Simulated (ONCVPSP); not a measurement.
# An ONCV potential for sulfur, from input to tests

Task: generate the file, and judge it by its errors in other configurations, its logarithmic derivatives, its ghosts and its cutoff.

Program: ONCVPSP 4.0.1. Reference atom: PBE, scalar-relativistic, spherical and spin-unpolarised. All values are calculated.

2 further runs of the same task are left out: 2 set aside as unsound or not needed.

## Step 1: The atom and the settings

The settings as typed:

| Property | Result |
| --- | --- |
| element | sulfur (S, Z = 16) |
| type | optimised norm-conserving Vanderbilt (ONCV) |
| frozen core | [Ne] |
| valence charge | 6 |
| reference configuration | 3s2 3p4 |
| partial waves | 3s: rc 1.15 bohr, ncon 3, nbas 7, qcut 4.9 1/bohr, 2 projectors, debl 0.7 Ha; 3p: rc 1.80 bohr, ncon 3, nbas 7, qcut 5 1/bohr, 2 projectors, debl 2.1 Ha; d scattering state at 0.27 Ha: rc 1.85 bohr, ncon 3, nbas 7, qcut 5.6 1/bohr, 2 projectors, debl 2.85 Ha |
| local potential | polynomial inside 0.75 bohr (lpopt 5, dvloc0 4 Ha) |
| core correction | Teter function, fcfact 3, rcfact 1.6 |

The outer shells as boxes (Hund's rule for the drawing; the calculation is spin-unpolarised):

```
[Ne] core
3s [↑↓]
3p [↑↓][↑ ][↑ ]
```

An earlier all-electron run gives the scale for the radii.

All-electron outer shells of the reference configuration (PBE, scalar-relativistic, ld1.x):

```tsv
shell	level (eV)	outermost node (bohr)	outermost maximum (bohr)
2s	-211.71	0.13	0.39
2p	-156.51	–	0.33
3s	-17.26	0.60	1.40
3p	-7.01	0.58	1.61
```

## Step 2: The generation run

S.dat reads:

```
# ATOM AND REFERENCE CONFIGURATION
# atsym  z   nc   nv     iexc    psfile
  S 16.00    3    2        4      upf
#
#   n    l    f
    1    0    2.00
    2    0    2.00
    2    1    6.00
    3    0    2.00
    3    1    4.00
#
# PSEUDOPOTENTIAL AND OPTIMIZATION
# lmax
    2
#
#   l,   rc,      ep,       ncon, nbas, qcut
    0    1.15    0.00    3    7    4.90
    1    1.80    0.00    3    7    5.00
    2    1.85    0.27    3    7    5.60
#
# LOCAL POTENTIAL
# lloc, lpopt,  rc(5),   dvloc0
    4    5    0.75    4.00
#
# VANDERBILT-KLEINMAN-BYLANDER PROJECTORs
# l, nproj, debl
    0    2    0.70
    1    2    2.10
    2    2    2.85
#
# MODEL CORE CHARGE
# icmod, fcfact, rcfact
    3    3.00    1.60
#
# LOG DERIVATIVE ANALYSIS
# epsh1, epsh2, depsh
   -2.00    5.00    0.02
#
# OUTPUT GRID
# rlmax, drl
    6.00    0.01
#
# TEST CONFIGURATIONS
# ncnf
    4
# nvcnf
#   n    l    f
    2
    3    0    2.00
    3    1    3.00
#
    2
    3    0    2.00
    3    1    2.00
#
    2
    3    0    2.00
    3    1    1.00
#
    2
    3    0    0.00
    3    1    6.00
#
```

Run with:

```console
oncvpsp.x < S.dat > S.out
```

What the program wrote to S.out (without the consistency checks and plot data):

```text
ONCVPSP  (Optimized Norm-Conservinng Vanderbilt PSeudopotential)
scalar-relativistic version 4.0.1

#   n    l    f        energy (Ha)
    1    0    2.00    -8.8416530E+01
    2    0    2.00    -7.7801439E+00
    2    1    6.00    -5.7514782E+00
    3    0    2.00    -6.3416348E-01
    3    1    4.00    -2.5756665E-01

Reference configufation results
  iterations    24
  all-electron total energy (Ha)   -3.99045897D+02

Begin loop to  construct optimized pseudo wave functions
and semi-local pseudopoentials for all angular momenta

   Wellstate for l =  0  n =  4
     eigenvalue =   0.0658
     asymptotic potential =   0.5658
     half-point radius =  9.5104

Calculating optimized projector #   1

 for l=   0

    Fraction of norm inside rc  0.190852
    Optimizing pswf for qcut=   4.90 a_B^-1,  ecut=  12.01 Ha
    Residual kinetic energy error=  1.28D-03 Ha

    Energy error per electron        Cutoff
         Ha          eV             Ha
         0.01000     0.27211        8.70
         0.00100     0.02721       12.48
         0.00010     0.00272       43.69
         0.00001     0.00027      143.73

Calculating optimized projector #   2

 for l=   0

    Fraction of norm inside rc  0.025193
    Optimizing pswf for qcut=   4.90 a_B^-1,  ecut=  12.01 Ha
    Residual kinetic energy error=  5.13D-04 Ha

    Energy error per electron        Cutoff
         Ha          eV             Ha
         0.01000     0.27211        5.13
         0.00100     0.02721       10.10
         0.00010     0.00272       47.05
         0.00001     0.00027      134.56

   Wellstate for l =  1  n =  5
     eigenvalue =   1.8424
     asymptotic potential =   2.3424
     half-point radius =  4.0644

Calculating optimized projector #   1

 for l=   1

    Fraction of norm inside rc  0.446265
    Optimizing pswf for qcut=   5.01 a_B^-1,  ecut=  12.54 Ha
    Residual kinetic energy error=  1.71D-05 Ha

    Energy error per electron        Cutoff
         Ha          eV             Ha
         0.01000     0.27211        4.07
         0.00100     0.02721        5.75
         0.00010     0.00272        7.43
         0.00001     0.00027       19.48

Calculating optimized projector #   2

 for l=   1

    Fraction of norm inside rc  0.111371
    Optimizing pswf for qcut=   5.01 a_B^-1,  ecut=  12.54 Ha
    Residual kinetic energy error=  7.93D-05 Ha

    Energy error per electron        Cutoff
         Ha          eV             Ha
         0.01000     0.27211        5.27
         0.00100     0.02721        6.77
         0.00010     0.00272       10.49
         0.00001     0.00027       34.99

   Wellstate for l =  2  n =  3
     eigenvalue =   0.2700
     asymptotic potential =   0.7700
     half-point radius =  4.3500

   Wellstate for l =  2  n =  5
     eigenvalue =   3.1200
     asymptotic potential =   3.6200
     half-point radius =  3.3295

Calculating optimized projector #   1

 for l=   2

    Fraction of norm inside rc  0.273830
    Optimizing pswf for qcut=   5.59 a_B^-1,  ecut=  15.63 Ha
    Residual kinetic energy error=  1.76D-04 Ha

    Energy error per electron        Cutoff
         Ha          eV             Ha
         0.01000     0.27211        9.34
         0.00100     0.02721       13.06
         0.00010     0.00272       19.85
         0.00001     0.00027       59.43

Calculating optimized projector #   2

 for l=   2

    Fraction of norm inside rc  0.181606
    Optimizing pswf for qcut=   5.59 a_B^-1,  ecut=  15.63 Ha
    Residual kinetic energy error=  1.72D-02 Ha

    Energy error per electron        Cutoff
         Ha          eV             Ha
         0.01000     0.27211       16.97
         0.00100     0.02721       60.85
         0.00010     0.00272       88.60

Construct Vanderbilt / Kleinmman-Bylander projectors

B matrix Hermiticity error, ll=   0
   1   2    1.8862E-05

  Orthonormal projector coefficients  2.8703E+01  5.2105E+00

B matrix Hermiticity error, ll=   1
   1   2   -9.6198E-05

  Orthonormal projector coefficients  4.8857E+00  4.8171E-01

B matrix Hermiticity error, ll=   2
   1   2   -6.2091E-05

  Orthonormal projector coefficients -5.1502E+00 -2.5398E+00

Model core correction analysis
  based on d2Exc/dn_idn_j

d2excae - all-electron derivatives

   -3.565429D-02   -2.889825D-02
   -2.889905D-02   -2.683391D-02

d2excps - pseudofunction derivatives with no core correction

   -3.765348D-02   -3.028019D-02
   -3.028169D-02   -2.767935D-02

rms 2nd derivative error    1.460566E-03

rmatch, rhocmatch    0.9191    2.0106

Teter function model core charge with specified parameters

d2excps - pseudofunction derivatives with core correction

   -3.329092D-02   -2.751203D-02
   -2.751285D-02   -2.596600D-02

rms 2nd derivative error    1.595457E-03

Pseudoatom total energy  -10.161465

Diagnostic tests using Vanderbilt-Kleinman-Bylander pseudopotentials
  1 or more projectors used as specified by nproj input data

   l    rcore       rmatch      e in        delta e   norm test  slope test

   0   1.1537192   1.1887486  -0.6341635  -0.0000616   0.9999129   1.0001643
   0   1.1537192   1.1887486   0.0658365   0.0002536   0.9998039   0.9998039

   1   1.8069606   1.8618238  -0.2575667   0.0000112   1.0000365   1.0001697
   1   1.8069606   1.8618238   1.8424333   0.0000070   1.0001629   1.0001629

   2   1.8507195   1.9069114   0.2700000  -0.0001129   0.9999739   0.9999739
   2   1.8507195   1.9069114   3.1200000  -0.0003848   1.0003313   1.0003313

 Testing for bound ghosts
   n   l    E NL Schr. Eq   E Basis Diag.   E Cutoff

   1   0       -0.634225       -0.595236    139.41

   2   1       -0.257555       -0.251819     67.76

 Testing for highly-localized positive-energy ghosts
       l    <radius>/rc     E Basis Diag.   E Cutoff

       0        0.399174        2.740207    139.41  WARNING - GHOST(+)

Test configuration 0

   n   l     f        eae           eps        diff
   1   0  2.0000  -88.41652986
   2   0  2.0000   -7.78014389
   2   1  6.0000   -5.75147815
   3   0  2.0000   -0.63416348   -0.63422506   -6.16D-05
   3   1  4.0000   -0.25756665   -0.25755544    1.12D-05

    Total energies and differences
      AE_ref= -3.99045897D+02  AE_tst= -3.99045897D+02  dif=  0.00D+00
      PS_ref= -1.01614648D+01  PS_tst= -1.01614648D+01  dif= -3.55D-15
      PSP excitation error=  3.55D-15

Test configuration 1

   n   l     f        eae           eps        diff
   1   0  2.0000  -88.85691563
   2   0  2.0000   -8.21160838
   2   1  6.0000   -6.18387562
   3   0  2.0000   -1.01539259   -1.01542722   -3.46D-05
   3   1  3.0000   -0.61723853   -0.61715673    8.18D-05

    Total energies and differences
      AE_ref= -3.99045897D+02  AE_tst= -3.98613400D+02  dif=  4.32D-01
      PS_ref= -1.01614648D+01  PS_tst= -9.72898176D+00  dif=  4.32D-01
      PSP excitation error=  1.40D-05

Test configuration 2

   n   l     f        eae           eps        diff
   1   0  2.0000  -89.38912480
   2   0  2.0000   -8.72563029
   2   1  6.0000   -6.69971000
   3   0  2.0000   -1.44776377   -1.44790860   -1.45D-04
   3   1  2.0000   -1.02822291   -1.02816225    6.07D-05

    Total energies and differences
      AE_ref= -3.99045897D+02  AE_tst= -3.97794495D+02  dif=  1.25D+00
      PS_ref= -1.01614648D+01  PS_tst= -8.91011563D+00  dif=  1.25D+00
      PSP excitation error=  5.24D-05

Test configuration 3

   n   l     f        eae           eps        diff
   1   0  2.0000  -90.00433218
   2   0  2.0000   -9.31180095
   2   1  6.0000   -7.28871568
   3   0  2.0000   -1.91986780   -1.92068741   -8.20D-04
   3   1  1.0000   -1.48007002   -1.48058670   -5.17D-04

    Total energies and differences
      AE_ref= -3.99045897D+02  AE_tst= -3.96543479D+02  dif=  2.50D+00
      PS_ref= -1.01614648D+01  PS_tst= -7.65887648D+00  dif=  2.50D+00
      PSP excitation error= -1.71D-04

Test configuration 4

   n   l     f        eae           eps        diff
   1   0  2.0000  -88.52172130
   2   0  2.0000   -7.88343995
   2   1  6.0000   -5.85369650
   3   1  6.0000   -0.29678468   -0.29680635   -2.17D-05

    Total energies and differences
      AE_ref= -3.99045897D+02  AE_tst= -3.98283720D+02  dif=  7.62D-01
      PS_ref= -1.01614648D+01  PS_tst= -9.39918795D+00  dif=  7.62D-01
      PSP excitation error= -1.01D-04
```

Wall time 3.3 s (1 thread, shared host).

All-electron and pseudo partial waves u(r) = r·R(r), from the program's wave files:

| r (bohr) | 3s AE | 3s PS |
| --- | --- | --- |
| 0.093 | 0.1305 | 0.0221 |
| 0.185 | -0.1993 | 0.0487 |
| 0.278 | -0.3865 | 0.0841 |
| 0.370 | -0.3887 | 0.1299 |
| 0.463 | -0.2696 | 0.1884 |
| 0.555 | -0.0939 | 0.2583 |
| 0.648 | 0.0992 | 0.3392 |
| 0.740 | 0.2803 | 0.4258 |
| 0.833 | 0.4403 | 0.5152 |
| 0.925 | 0.5707 | 0.6009 |
| 1.018 | 0.6738 | 0.6810 |
| 1.110 | 0.7491 | 0.7495 |
| 1.203 | 0.8005 | 0.8005 |
| 1.295 | 0.8300 | 0.8300 |
| 1.388 | 0.8417 | 0.8417 |
| 1.480 | 0.8386 | 0.8387 |
| 1.573 | 0.8239 | 0.8239 |
| 1.665 | 0.8004 | 0.8004 |
| 1.758 | 0.7701 | 0.7701 |
| 1.850 | 0.7355 | 0.7355 |
| 1.943 | 0.6975 | 0.6975 |
| 2.035 | 0.6582 | 0.6582 |
| 2.128 | 0.6177 | 0.6177 |
| 2.220 | 0.5778 | 0.5778 |
| 2.313 | 0.5382 | 0.5382 |
| 2.405 | 0.5001 | 0.5001 |

Densities times 4π (e/bohr³); a dash where the program caps the true core:

| r (bohr) | pseudo valence | true core | model core |
| --- | --- | --- | --- |
| 0.093 | 0.136 | – | 5.956 |
| 0.278 | 0.3755 | – | 5.386 |
| 0.463 | 0.8038 | – | 4.396 |
| 0.648 | 1.324 | – | 3.226 |
| 0.833 | 1.782 | 3.987 | 2.113 |
| 1.018 | 2.033 | 0.9182 | 1.223 |
| 1.203 | 2.015 | 0.2127 | 0.6147 |
| 1.388 | 1.757 | 0.04966 | 0.2618 |
| 1.573 | 1.405 | 0.01168 | 0.09029 |
| 1.758 | 1.059 | 0.002778 | 0.02318 |
| 1.943 | 0.7678 | 0.0006673 | 0.003578 |
| 2.128 | 0.5456 | 0.0001621 | 0.0001211 |
| 2.313 | 0.3831 | 3.971e-05 | 7.005e-05 |

## Step 3: Transferability, from the output's test configurations

The tests as a table, with energies relative to 3s2 3p4.

| valence configuration | charge | ΔE all-electron (eV) | error AE − PS (meV) |
| --- | --- | --- | --- |
| 3s2 3p3 | +1 | 11.769 | +0.4 |
| 3s2 3p2 | +2 | 34.052 | +1.4 |
| 3s2 3p1 | +3 | 68.094 | -4.7 |
| 3s0 3p6 | 0 | 20.740 | -2.7 |

## Step 4: Logarithmic derivatives

Taken from the files of the generation run. The phase is arctan(r·R′/R) of the radial function R, unwrapped, with energies in Ha. A pole is an energy at which the radial function vanishes at the test radius. The pseudo phase is shifted by a multiple of π to meet the all-electron one at the reference energy. Levels narrower than the energy grid can be missing from the poles. The last column is the largest difference on the grid between −0.5 and +0.5 Ha.

| channel | radius (bohr) | reference (Ha) | poles AE | poles PS | window around the reference with phases within 0.05 rad (Ha) | largest difference near zero (rad) |
| --- | --- | --- | --- | --- | --- | --- |
| s | 1.17 | -0.63 | none | 2.69 | below 2.4 | 0.000 |
| p | 1.83 | -0.26 | 1.23 | 1.23 | below 3.6 | 0.000 |
| d | 1.87 | 0.27 | 1.69 | 1.69 | the whole range | 0.002 |

Phases (rad) along the scan:

| E (Ha) | d AE | d PS | p AE | p PS |
| --- | --- | --- | --- | --- |
| -1.98 | 1.217 | 1.215 | 1.071 | 1.070 |
| -1.62 | 1.168 | 1.167 | 0.944 | 0.943 |
| -1.26 | 1.098 | 1.097 | 0.710 | 0.709 |
| -0.90 | 0.987 | 0.985 | 0.229 | 0.228 |
| -0.54 | 0.784 | 0.783 | -0.510 | -0.510 |
| -0.18 | 0.359 | 0.357 | -1.022 | -1.022 |
| 0.18 | -0.402 | -0.403 | -1.275 | -1.275 |
| 0.54 | -1.000 | -1.000 | -1.415 | -1.415 |
| 0.90 | -1.289 | -1.290 | -1.507 | -1.507 |
| 1.26 | -1.446 | -1.447 | -1.577 | -1.577 |
| 1.62 | -1.552 | -1.554 | -1.638 | -1.638 |
| 1.98 | -1.641 | -1.643 | -1.698 | -1.698 |
| 2.34 | -1.734 | -1.736 | -1.768 | -1.768 |
| 2.70 | -1.859 | -1.860 | -1.859 | -1.861 |
| 3.06 | -2.081 | -2.082 | -2.005 | -2.010 |
| 3.42 | -2.637 | -2.642 | -2.290 | -2.311 |
| 3.78 | -3.662 | -3.683 | -2.934 | -3.011 |
| 4.14 | -4.185 | -4.205 | -3.756 | -3.839 |
| 4.50 | -4.389 | -4.407 | -4.169 | -4.222 |
| 4.86 | -4.493 | -4.513 | -4.356 | -4.396 |

## Step 5: Convergence and ghost test

From the same output: the cutoffs (Ha) at which the residual kinetic energy of the hardest occupied pseudo-wave falls to 1 and 0.1 mHa per electron are 12 Ha and 44 Ha.

The program's own ghost test: no bound ghost flagged; GHOST(+) flagged for s at 74.6 eV.

Cutoff (Ha) at which the first wave of each channel reaches a given error (Ha per electron):

| error | s | p | d |
| --- | --- | --- | --- |
| 1.0e-02 | 8.7 | 4.1 | 9.3 |
| 3.2e-03 | 10.6 | 5.0 | 11.3 |
| 1.0e-03 | 12.5 | 5.7 | 13.1 |
| 3.2e-04 | 22.2 | 6.6 | 14.7 |
| 1.0e-04 | 43.7 | 7.4 | 19.8 |
| 3.2e-05 | 98.5 | 10.5 | 48.7 |
| 1.0e-05 | 143.7 | 19.5 | 59.4 |

## Step 6: Results

| quantity | value |
| --- | --- |
| cutoffs for 1 and 0.1 mHa per electron, occupied waves | 12 Ha and 44 Ha |
| bound ghosts | none found |
| GHOST(+) flags | s at 75 eV |
| largest test error (AE − PS) | -4.7 meV, for 3s2 3p1 |
| largest phase difference near zero energy, channels read | 0.002 rad |
| rms error of d²Exc/dn², without and with the model core | 1.46 and 1.60 mHa |

What this shows: By total energies transferability is very good: the largest error is 4.7 meV on 68.1 eV, for 3s2 3p1. The potential is soft on the atom at that tolerance: the looser tolerance needs 12 Ha. The tighter tolerance needs 44 Ha, and converged work needs a cutoff nearer that. At the looser tolerance the 3s wave is the slowest; 3p needs 6 Ha. No bound ghost shows below the valence levels. Near zero energy the phases of the channels with partial waves agree within 0.002 rad. The program also flags highly localised states, GHOST(+) (s). All of this concerns the isolated atom, not yet a solid.
